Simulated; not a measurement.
# KHf3O: one candidate of a structure search, part 2 of 3

The task: take a trial cell of KHf3O to zero force and stress.

DFT PBE, scalar-relativistic, plane waves, PAW.

**3. Coarse relaxation**

Contents of input.yaml:

```yaml
crystal:
  lattice:
    - [4.6915586, 0.0, 0.0]
    - [0.0, 4.6915586, 0.0]
    - [0.0, 0.0, 4.6915586]
  atoms:
    - { symbol: K, position: [0.5, 0.5, 0.5] }
    - { symbol: Hf, position: [0.5, 0.0, 0.5] }
    - { symbol: Hf, position: [0.0, 0.5, 0.5] }
    - { symbol: Hf, position: [0.5, 0.5, 0.0] }
    - { symbol: O, position: [0.0, 0.0, 0.0] }
basis:
  ecutwfc: 420
kpoints:
  mp_grid: { grid: [4, 4, 4] }
hamiltonian:
  xc: pbe
scf:
  occupations: { method: gaussian, width: 0.1 }
  lower_state_search: "off"
output:
  forces: true
  stress: true
  eigenvalues: true
relax:
  adjacent_minimum: "off"
  f_tol: 0.04
  max_steps: 70
  cell: { stress_tol: 0.4 }
```

Launch:

```bash
dft run input.yaml --threads 1 --pin off --max-ram 2560MiB --backend cpu --events-out ev --progress --plain --runs-dir out
```

The program printed:

```text
Warning: RAYON_NUM_THREADS=1 ignored (pool sized by the plan → 1); use --threads N
Engine: dft, aarch64-unknown-linux-gnu
Pseudopotentials: kind: paw
Pseudopotential: K, paw, valence charge 9, recommended cutoff 420 eV (normal), K.paw
Pseudopotential: Hf, paw, valence charge 26, recommended cutoff 420 eV (normal), Hf.paw
Pseudopotential: O, paw, valence charge 6, recommended cutoff 420 eV (normal), O.paw
Functional definition: PBE
  parameter kappa = 0.804
  parameter beta = 0.06672455060314922
  exchange = pbe_x(kappa = kappa, mu = beta*pi^2/3)
  correlation = pbe_c(beta = beta)
Crystal: 5 atoms, lattice volume = 103.265 Å³
Basis set: ecut = 420 eV, 2007 PW (Γ), exchange–correlation on 64×64×64 points (8 copies of the dense FFT grid, shifted against one another)
Bands: 56, of which v1, the nominal top of the filled ones, is band 47 counted from 1 (46 counted from 0)
Symmetry: 48 space group operations
Space group: Pm-3m (ITA 221), of the structure as read, at distance tolerance 4.7e-5 Å
k-points: 10 of 64
Non-local potential: K, projectors of the file, l = 0: 3, l = 1: 2, l = 2: 2
Non-local potential: Hf, projectors of the file, l = 0: 3, l = 1: 2, l = 2: 2, l = 3: 3
Non-local potential: O, projectors of the file, l = 0: 2, l = 1: 2, l = 2: 1
PAW form: soft (Blöchl's): semilocal exchange-correlation on the pseudo side does not see the compensation charge
PAW one-centre angular grid: K, 110 points (default); XC on 64 Gauss nodes
PAW one-centre angular grid: Hf, 590 points (default); XC on 64 Gauss nodes
PAW one-centre angular grid: O, 110 points (default); XC on 64 Gauss nodes
Initial density: superposition of atomic densities (neutral atoms: chi_scale 0, normalization atom), corrected by the library's trained network
Initial wavefunctions: pseudopotential atomic-orbital guess
Functional: x = pbe(κ = 0.804, μ = 0.2195149727645171), c = pbe(β = 0.06672455060314922)
SCF iter   1: F=—  HF=-49253.714613 eV  |F-HF|=—  |Δ(HF+E_count)|=         —  Δρ=2.99e-2  dr2=1.43e0  ethr=1.77e-3  ⟨swp⟩=5.5  Hψ=1879  notcnv=0
preconditioner: auto → Resta (q_TF=auto, 2.681 Å⁻¹)  ε∞=5.1  [insulator: Δε(μ)=0.144 eV  Ē_g=16.872 eV  σ=0.100 eV  W_gap=0.63  n_scr=32 (ndim 8)  ℏωp=34.1 eV  f_vac=0.000  D(μ)=6.56/eV (n_scr^D=80)  ε∞_Penn≈5.1]
SCF iter   2: F=—  HF=-49253.602051 eV  |F-HF|=—  |Δ(HF+E_count)|=   1.13e-1  Δρ=1.10e-2  dr2=1.69e-1  ethr=1.54e-3  ⟨swp⟩=2.0  Hψ=690  notcnv=0  defer=8
preconditioner: auto → Kerker (q_TF=auto, 2.681 Å⁻¹)  [metal: Δε(μ)=0.055 eV  Ē_g=16.882 eV  σ=0.100 eV  W_gap=0.30  n_scr=32 (ndim 8)  ℏωp=34.0 eV  f_vac=0.000  D(μ)=6.92/eV (n_scr^D=80)]
SCF iter   3: F=—  HF=-49253.588995 eV  |F-HF|=—  |Δ(HF+E_count)|=   1.31e-2  Δρ=3.85e-3  dr2=1.95e-2  ethr=1.81e-4  ⟨swp⟩=1.0  Hψ=535  notcnv=0  defer=21
SCF iter   4: F=—  HF=-49253.588949 eV  |F-HF|=—  |Δ(HF+E_count)|=   4.62e-5  Δρ=1.02e-3  dr2=1.04e-3  ethr=2.10e-5  ⟨swp⟩=2.4  Hψ=946  notcnv=0  defer=21
SCF iter   5: F=—  HF=-49253.589240 eV  |F-HF|=—  |Δ(HF+E_count)|=   2.91e-4  Δρ=3.66e-4  dr2=1.66e-4  ethr=1.12e-6  ⟨swp⟩=2.1  Hψ=969  notcnv=0  defer=21
SCF iter   6: F=—  HF=-49253.589020 eV  |F-HF|=—  |Δ(HF+E_count)|=   2.20e-4  Δρ=2.05e-4  dr2=5.05e-5  ethr=1.78e-7  ⟨swp⟩=2.1  Hψ=1008  notcnv=0  defer=21
SCF iter   7: F=—  HF=-49253.588397 eV  |F-HF|=—  |Δ(HF+E_count)|=   6.23e-4  Δρ=9.57e-5  dr2=1.31e-5  ethr=5.43e-8  ⟨swp⟩=2.0  Hψ=1009  notcnv=0  defer=22
SCF iter   8: F=—  HF=-49253.588397 eV  |F-HF|=—  |Δ(HF+E_count)|=   1.47e-7  Δρ=2.80e-5  dr2=1.01e-6  ethr=1.41e-8  ⟨swp⟩=2.0  Hψ=827  notcnv=0  defer=23
SCF iter   9: F=-49253.588397 eV  HF=-49253.588397 eV  |F-HF|=3.15e-8  |Δ(HF+E_count)|=   2.28e-8  Δρ=6.02e-6  dr2=3.43e-8  ethr=1.08e-10  ⟨swp⟩=8.2  Hψ=2531  notcnv=0
SCF 1 converged in 9 iterations: F = -49253.588397 eV  dr2 = 3.43e-8
relax step   1: F+E_penalty+E_count = -49253.58839724 eV  Δ(F+E_penalty+E_count) = +0.000e0 eV  max|allowed force component| = 8.772e-29 eV/Å  Δτ_max = 0.0000 Å  P = +6.218 GPa  Ω = 103.265 Å³  (9 SCF iters, dr2 threshold 1.00e-7 eV, accepted)
Crystal: 5 atoms, lattice volume = 111.385 Å³
Basis set: ecut = 420 eV, 2109 PW (Γ), exchange–correlation on 64×64×64 points (8 copies of the dense FFT grid, shifted against one another)
Initial density: handed on by an earlier stage of this run
Initial wavefunctions: those handed on with the density
SCF iter   1: F=—  HF=-49254.107056 eV  |F-HF|=—  |Δ(HF+E_count)|=         —  Δρ=4.00e-2  dr2=3.34e0  ethr=3.10e-3  ⟨swp⟩=7.2  Hψ=1851  notcnv=0
preconditioner: auto → Kerker (q_TF=auto, 2.647 Å⁻¹)  [metal: Δε(μ)=0.080 eV  Ē_g=16.507 eV  σ=0.100 eV  W_gap=0.38  n_scr=32 (ndim 8)  ℏωp=32.5 eV  f_vac=0.000  D(μ)=5.01/eV (n_scr^D=32)]
SCF iter   2: F=—  HF=-49253.863295 eV  |F-HF|=—  |Δ(HF+E_count)|=   2.44e-1  Δρ=1.64e-2  dr2=7.69e-1  ethr=3.10e-3  ⟨swp⟩=1.8  Hψ=671  notcnv=0
preconditioner: auto → Resta (q_TF=auto, 2.647 Å⁻¹)  ε∞=4.9  [insulator: Δε(μ)=0.232 eV  Ē_g=16.493 eV  σ=0.100 eV  W_gap=0.72  n_scr=32 (ndim 8)  ℏωp=32.4 eV  f_vac=0.000  D(μ)=5.95/eV (n_scr^D=56)  ε∞_Penn≈4.9]
SCF iter   3: F=—  HF=-49253.794960 eV  |F-HF|=—  |Δ(HF+E_count)|=   6.83e-2  Δρ=5.27e-3  dr2=2.59e-2  ethr=8.27e-4  ⟨swp⟩=3.0  Hψ=855  notcnv=0  defer=8
SCF iter   4: F=—  HF=-49253.780978 eV  |F-HF|=—  |Δ(HF+E_count)|=   1.40e-2  Δρ=1.94e-3  dr2=3.70e-3  ethr=2.78e-5  ⟨swp⟩=2.1  Hψ=1044  notcnv=0  defer=20
SCF iter   5: F=—  HF=-49253.780202 eV  |F-HF|=—  |Δ(HF+E_count)|=   7.75e-4  Δρ=8.69e-4  dr2=1.89e-3  ethr=3.98e-6  ⟨swp⟩=2.0  Hψ=848  notcnv=0  defer=20
SCF iter   6: F=—  HF=-49253.780116 eV  |F-HF|=—  |Δ(HF+E_count)|=   8.66e-5  Δρ=7.16e-4  dr2=9.68e-4  ethr=2.03e-6  ⟨swp⟩=2.0  Hψ=823  notcnv=0  defer=20
SCF iter   7: F=—  HF=-49253.780049 eV  |F-HF|=—  |Δ(HF+E_count)|=   6.67e-5  Δρ=3.17e-4  dr2=1.94e-4  ethr=1.04e-6  ⟨swp⟩=1.0  Hψ=536  notcnv=0  defer=20
SCF iter   8: F=—  HF=-49253.779375 eV  |F-HF|=—  |Δ(HF+E_count)|=   6.75e-4  Δρ=5.28e-5  dr2=5.43e-6  ethr=2.09e-7  ⟨swp⟩=1.7  Hψ=564  notcnv=0  defer=20
SCF iter   9: F=-49253.779375 eV  HF=-49253.779375 eV  |F-HF|=1.98e-7  |Δ(HF+E_count)|=   8.07e-7  Δρ=1.05e-5  dr2=2.28e-7  ethr=5.38e-10  ⟨swp⟩=8.5  Hψ=2914  notcnv=0
SCF 2 converged in 9 iterations: F = -49253.779375 eV  dr2 = 2.28e-7
relax step   2: F+E_penalty+E_count = -49253.77937512 eV  Δ(F+E_penalty+E_count) = -1.910e-1 eV  max|allowed force component| = 8.551e-29 eV/Å  Δτ_max = 0.0000 Å  P = +1.902 GPa  Ω = 111.385 Å³  energy of the carried Pulay correction = -7.979e-3 eV  (9 SCF iters, dr2 threshold 5.00e-7 eV, accepted)
Crystal: 5 atoms, lattice volume = 115.381 Å³
Basis set: ecut = 420 eV, 2301 PW (Γ), exchange–correlation on 64×64×64 points (8 copies of the dense FFT grid, shifted against one another)
iter 1 solved again at ethr=7.72e-4 eV; its pass at ethr=3.10e-3 eV (dr2=7.18e-1 eV) is discarded
SCF iter   1: F=—  HF=-49253.864447 eV  |F-HF|=—  |Δ(HF+E_count)|=         —  Δρ=1.85e-2  dr2=7.39e-1  ethr=7.72e-4  ⟨swp⟩=1.0  Hψ=2476  notcnv=0
preconditioner: auto → Resta (q_TF=auto, 2.632 Å⁻¹)  ε∞=4.8  [insulator: Δε(μ)=0.210 eV  Ē_g=16.447 eV  σ=0.100 eV  W_gap=0.57  n_scr=32 (ndim 8)  ℏωp=31.9 eV  f_vac=0.000  D(μ)=5.40/eV (n_scr^D=56)  ε∞_Penn≈4.8]
SCF iter   2: F=—  HF=-49253.814323 eV  |F-HF|=—  |Δ(HF+E_count)|=   5.01e-2  Δρ=7.45e-3  dr2=1.35e-1  ethr=7.72e-4  ⟨swp⟩=1.2  Hψ=567  notcnv=0
SCF iter   3: F=—  HF=-49253.803991 eV  |F-HF|=—  |Δ(HF+E_count)|=   1.03e-2  Δρ=9.40e-4  dr2=7.21e-4  ethr=1.45e-4  ⟨swp⟩=1.0  Hψ=569  notcnv=0
SCF iter   4: F=—  HF=-49253.802761 eV  |F-HF|=—  |Δ(HF+E_count)|=   1.23e-3  Δρ=6.23e-4  dr2=5.14e-4  ethr=7.75e-7  ⟨swp⟩=3.2  Hψ=1276  notcnv=0
SCF iter   5: F=—  HF=-49253.802608 eV  |F-HF|=—  |Δ(HF+E_count)|=   1.53e-4  Δρ=2.86e-4  dr2=1.32e-4  ethr=5.53e-7  ⟨swp⟩=2.0  Hψ=860  notcnv=0
SCF iter   6: F=—  HF=-49253.801949 eV  |F-HF|=—  |Δ(HF+E_count)|=   6.60e-4  Δρ=8.74e-5  dr2=7.59e-6  ethr=1.42e-7  ⟨swp⟩=2.0  Hψ=1014  notcnv=0
SCF iter   7: F=—  HF=-49253.801949 eV  |F-HF|=—  |Δ(HF+E_count)|=   4.80e-7  Δρ=5.92e-5  dr2=2.85e-6  ethr=8.16e-9  ⟨swp⟩=2.0  Hψ=979  notcnv=0
SCF iter   8: F=-49253.801949 eV  HF=-49253.801949 eV  |F-HF|=2.51e-8  |Δ(HF+E_count)|=   6.64e-7  Δρ=1.04e-5  dr2=7.49e-8  ethr=5.38e-10  ⟨swp⟩=6.0  Hψ=2739  notcnv=0
the search or the solves at the SCF's close seem to have found levels that the self-consistency loop had missed (the run counts 1). By its estimate they hold under 1e-12 electrons; where the run keeps them, the occupations were computed again with them
SCF 3 converged in 8 iterations: F = -49253.801949 eV  dr2 = 7.49e-8
relax step   3: F+E_penalty+E_count = -49253.80194862 eV  Δ(F+E_penalty+E_count) = -2.257e-2 eV  max|allowed force component| = 1.034e-28 eV/Å  Δτ_max = 0.0000 Å  P = +0.244 GPa  Ω = 115.381 Å³  energy of the carried Pulay correction = -1.169e-2 eV  (8 SCF iters, dr2 threshold 5.00e-7 eV, accepted)
[... 11 lines left out ...]
relax step   4: F+E_penalty+E_count = -49253.82080294 eV  Δ(F+E_penalty+E_count) = -1.885e-2 eV  max|allowed force component| = 7.626e-29 eV/Å  Δτ_max = 0.0000 Å  P = +0.448 GPa  Ω = 115.381 Å³  stress off target by 4.48e-1 GPa  SCF on the basis re-selected at this cell (its energy is not comparable with the rows above)  (6 SCF iters)
[... 11 lines left out ...]
relax step   5: F+E_penalty+E_count = -49253.82155694 eV  Δ(F+E_penalty+E_count) = -7.540e-4 eV  max|allowed force component| = 7.152e-29 eV/Å  Δτ_max = 0.0000 Å  P = +0.043 GPa  Ω = 116.508 Å³  energy of the carried Pulay correction = -9.607e-4 eV  (6 SCF iters, dr2 threshold 5.00e-7 eV, accepted)
iter 1 solved again at ethr=4.92e-6 eV; its pass at ethr=3.10e-3 eV (dr2=4.57e-3 eV) is discarded
SCF iter   1: F=—  HF=-49253.822732 eV  |F-HF|=—  |Δ(HF+E_count)|=         —  Δρ=6.33e-5  dr2=1.14e-6  ethr=4.92e-6  ⟨swp⟩=2.3  Hψ=2914  notcnv=0
eigensolver tolerance schedule: the retry pair's looser diagonalisation over-reported the residual by 4015.90 of it (diagonalisation noise at an unbounded share of the residual, at the tolerance the schedule requests for it); recorded, not acted on — ethr = c·dr2/N_el stays at c = 1.0e-1
preconditioner: auto → Resta (q_TF=auto, 2.628 Å⁻¹)  ε∞=6.5  [insulator: Δε(μ)=0.173 eV  Ē_g=11.976 eV  σ=0.100 eV  W_gap=0.55  n_scr=32 (ndim 8)  ℏωp=28.2 eV  f_vac=0.000  D(μ)=5.46/eV (n_scr^D=56)  ε∞_Penn≈6.5]
SCF iter   2: F=—  HF=-49253.822483 eV  |F-HF|=—  |Δ(HF+E_count)|=   2.49e-4  Δρ=3.22e-5  dr2=2.33e-7  ethr=1.22e-9  ⟨swp⟩=3.2  Hψ=1254  notcnv=0
SCF iter   3: F=—  HF=-49253.822487 eV  |F-HF|=—  |Δ(HF+E_count)|=   4.32e-6  Δρ=1.68e-5  dr2=9.04e-8  ethr=2.51e-10  ⟨swp⟩=2.0  Hψ=854  notcnv=0
SCF iter   4: F=—  HF=-49253.822489 eV  |F-HF|=—  |Δ(HF+E_count)|=   1.51e-6  Δρ=2.87e-6  dr2=1.34e-8  ethr=9.72e-11  ⟨swp⟩=2.0  Hψ=881  notcnv=0
iter 5 did not close the SCF: its close was put off for the readings that it lacked (scf_convergence_deferred on its scf_iter line)
SCF iter   5: F=-49253.822489 eV  HF=-49253.822489 eV  |F-HF|=4.13e-9  |Δ(HF+E_count)|=   3.26e-9  Δρ=1.47e-6  dr2=2.41e-9  ethr=1.44e-11  ⟨swp⟩=2.0  Hψ=873  notcnv=0
SCF iter   6: F=-49253.822489 eV  HF=-49253.822489 eV  |F-HF|=2.62e-10  |Δ(HF+E_count)|=   4.39e-9  Δρ=3.23e-7  dr2=8.92e-11  ethr=2.59e-12  ⟨swp⟩=3.1  Hψ=2151  notcnv=0
SCF 6 converged in 6 iterations: F = -49253.822489 eV  dr2 = 8.92e-11
relax step   6: F+E_penalty+E_count = -49253.82248878 eV  Δ(F+E_penalty+E_count) = -9.318e-4 eV  max|allowed force component| = 8.152e-29 eV/Å  Δτ_max = 0.0000 Å  P = +0.046 GPa  Ω = 116.508 Å³  stress off target by 4.63e-2 GPa  SCF on the basis re-selected at this cell (its energy is not comparable with the rows above)  (6 SCF iters)
basis re-selected at this cell: Δ(F+E_penalty+E_count) = -9.318e-4 eV, ΔP = +0.003 GPa vs the last step (what re-selecting the basis moved, of the pressure what is left beyond the Pulay correction that the steps carried, after the strain that the cell walked since its last selection, with what the two solves' SCF thresholds leave and, on support functions, any second-order correction that the steps lacked; it is no measure of the basis error at this ecutwfc). This SCF's stress stands 4.63e-2 GPa from its target on what of the cell is left free (relax.cell.stress_tol is 4.00e-1 GPa) and its largest allowed force component is 8.15e-29 eV/Å (relax.f_tol is 4.00e-2 eV/Å): within both
SCF converged after 6 iterations
Free energy (F): -49253.822489 eV
Harris-Foulkes:  -49253.822489 eV  (|F-HF|=2.62e-10)
Internal energy: -49253.795186 eV  (E = F + TS)
E sigma→0 (E₀):  -49253.808838 eV
Entropy (-TS):   -0.027303 eV (-5.461 meV/atom)
Fermi energy:    12.805633 eV
--- Per-component energies (eV) ---
  E_band       = -517.876764
  E_kinetic    = 1699.290858
  E_local      = -20044.730848  (includes V_loc(G=0)·N_el)
  E_nonlocal   = -3670.112517
  E_hartree    = 9170.733910
  E_xc         = -1104.829791
  E_vxc        = -1052.112324  (∫ρ·V_xc dr)
  E_paw        = -21719.637761  (= ΣΔE_a)
  E_vpaw       = 4208.317344  (= ΣTr[D̂ρ^β])
  E_aug_tail   = 0.002186  (compensation charges beyond the density's cutoff)
  E_ewald      = -13584.511223
  E_smearing   = -0.027303  (= −TS)
  E_closure    = 0.000000  (closes the sum)
  Σ components = -49253.822489   (vs F -49253.822489, Δ=0.00e0)
--- Forces (eV/Å), atoms counted from 1 ---
  atom   1  K     -0.00000000    -0.00000000    -0.00000000
  atom   2  Hf     0.00000000     0.00000000     0.00000000
  atom   3  Hf    -0.00000000    -0.00000000     0.00000000
  atom   4  Hf     0.00000000     0.00000000    -0.00000000
  atom   5  O     -0.00000000    -0.00000000     0.00000000
  max |Σ_I F_I| component: 1.09e-28 eV/Å
--- Stress (GPa, compression-positive) ---
        0.046300       0.000000       0.000000
        0.000000       0.046300       0.000000
        0.000000       0.000000       0.046300
  P = ⅓ Tr σ = 0.0463 GPa (0.463 kbar)
--- Band table (eV; the first three rows and the last of 10) ---
  k-point 0: bands = ["-50.1744", "-50.1536", "-50.1536", "-19.2710", "-19.1495", "-19.1495", "-19.1495", "-18.6862", "-18.6862", "-18.6862", "-18.6804", "-18.6804", "-18.6804", "-3.1517", "-2.7559", "-2.7559", "-2.7559", "-0.1494", "-0.1494", "-0.1494", "-0.1386", "-0.1386", "-0.1386", "-0.1352", "-0.1352", "-0.1352", "-0.1274", "-0.1274", "-0.1274", "-0.1133", "-0.0923", "-0.0923", "-0.0923", "-0.0879", "-0.0879", "-0.0304", "-0.0304", "-0.0304", "8.6416", "10.2517", "10.2517", "10.2517", "11.1434", "11.1434", "11.1434", "11.3580", "11.3580", "12.8487", "12.8487", "13.5350", "14.9936", "14.9936", "14.9936", "16.7814", "16.7814", "16.7814"]
  k-point 1: bands = ["-50.1717", "-50.1562", "-50.1536", "-19.8795", "-19.1396", "-19.1396", "-18.7392", "-18.6940", "-18.6940", "-18.6872", "-18.6827", "-18.6827", "-18.3860", "-3.1710", "-3.0975", "-2.7688", "-2.7688", "-0.1550", "-0.1481", "-0.1481", "-0.1396", "-0.1396", "-0.1368", "-0.1353", "-0.1340", "-0.1340", "-0.1288", "-0.1288", "-0.1276", "-0.1102", "-0.0948", "-0.0937", "-0.0937", "-0.0913", "-0.0879", "-0.0804", "-0.0421", "-0.0421", "8.8585", "10.3326", "10.4858", "10.4858", "10.7994", "11.3837", "11.3837", "11.8163", "12.0994", "12.8878", "13.3314", "13.9779", "14.7132", "14.9348", "14.9348", "15.2104", "15.2104", "15.4871"]
  k-point 2: bands = ["-50.1674", "-50.1603", "-50.1536", "-20.1359", "-19.1293", "-19.1293", "-18.7272", "-18.7042", "-18.7042", "-18.6882", "-18.6830", "-18.6830", "-18.0423", "-3.4894", "-3.1303", "-2.7817", "-2.7817", "-0.1658", "-0.1450", "-0.1450", "-0.1427", "-0.1427", "-0.1354", "-0.1348", "-0.1314", "-0.1314", "-0.1314", "-0.1314", "-0.1276", "-0.1101", "-0.1051", "-0.0977", "-0.0969", "-0.0958", "-0.0958", "-0.0879", "-0.0527", "-0.0527", "8.9644", "10.4203", "10.5798", "10.5798", "11.1471", "12.1360", "12.1974", "12.1974", "12.4900", "13.0450", "13.2575", "13.5447", "13.5447", "14.0417", "14.4435", "14.6851", "15.3151", "15.3151"]
  k-point 9: bands = ["-50.1603", "-50.1603", "-50.1603", "-20.8639", "-18.9296", "-18.9296", "-18.7994", "-18.7994", "-18.7994", "-18.6112", "-18.6112", "-18.6112", "-17.2686", "-3.5501", "-3.5501", "-3.5501", "-3.1311", "-0.1691", "-0.1691", "-0.1627", "-0.1627", "-0.1627", "-0.1554", "-0.1368", "-0.1368", "-0.1368", "-0.1272", "-0.1272", "-0.1272", "-0.1224", "-0.1224", "-0.1224", "-0.1069", "-0.1069", "-0.0949", "-0.0949", "-0.0949", "-0.0744", "10.6919", "10.6919", "10.6919", "11.3691", "11.3691", "11.3691", "12.3491", "13.2201", "13.2201", "13.2201", "14.5475", "14.5475", "14.5475", "15.7151", "15.7151", "15.7440", "16.0376", "16.0376"]
--- Relaxed structure (4 steps of the walk, 4 accepted, 2 SCFs on fresh bases) ---
  F+E_penalty+E_count = -49253.82248878 eV   max|allowed force component| = 8.152e-29 eV/Å   (the final SCF, on the basis selected at the relaxed cell)
  cell:  # Å, volume = 116.5077 Å³
    - [4.88410333438655, -3.8418290036474546e-34, 6.419766481290786e-34]
    - [1.293984181385174e-34, 4.88410333438655, 0.0]
    - [1.2839532962581571e-33, 0.0, 4.88410333438655]
  atoms:
    - { symbol: K, position: [0.49999999999999994, 0.49999999999999994, 0.49999999999999994] }
    - { symbol: Hf, position: [0.49999999999999994, 2.138070944555804e-36, 0.49999999999999994] }
    - { symbol: Hf, position: [-1.026274053600814e-36, 0.49999999999999994, 0.49999999999999994] }
    - { symbol: Hf, position: [0.49999999999999994, 0.49999999999999994, -9.835126344464772e-37] }
    - { symbol: O, position: [4.105096214079723e-36, -8.338476683141392e-36, 2.6512079711187454e-36] }
```

Run time: 24 s. Hardware: 1 thread of Arm Neoverse V2, shared host; peak memory 0.4 GiB.

The steps of the relaxation:

| step | E - E(step 1) (eV/cell) | largest force component (eV/Å) | pressure (GPa) | volume (Å³) |
| --- | --- | --- | --- | --- |
| 1 | 0.0000 | 0.0000 | 6.22 | 103.26 |
| 2 | -0.1910 | 0.0000 | 1.90 | 111.38 |
| 3 | -0.2136 | 0.0000 | 0.24 | 115.38 |
| 4 | -0.2324 | 0.0000 | 0.45 | 115.38 |
| 5 | -0.2332 | 0.0000 | 0.04 | 116.51 |
| 6 | -0.2341 | 0.0000 | 0.05 | 116.51 |

Step 1 is the start. Steps 4, 6 each repeat the geometry before them on a plane-wave basis chosen anew, so the energy can jump there without any move.

|  | before | after | change |
| --- | --- | --- | --- |
| a (Å) | 4.692 | 4.884 | +4.1 % |
| b (Å) | 4.692 | 4.884 | +4.1 % |
| c (Å) | 4.692 | 4.884 | +4.1 % |
| volume (Å³/atom) | 20.65 | 23.30 | +12.8 % |
| shortest distance (Å) | 2.346 | 2.442 | +4.1 % |
| space group (0.01 Å) | Pm-3m | Pm-3m | same |

The run keeps the 48 symmetry operations of the start, so it could not have lowered the symmetry.

[end of part 2 of 3]
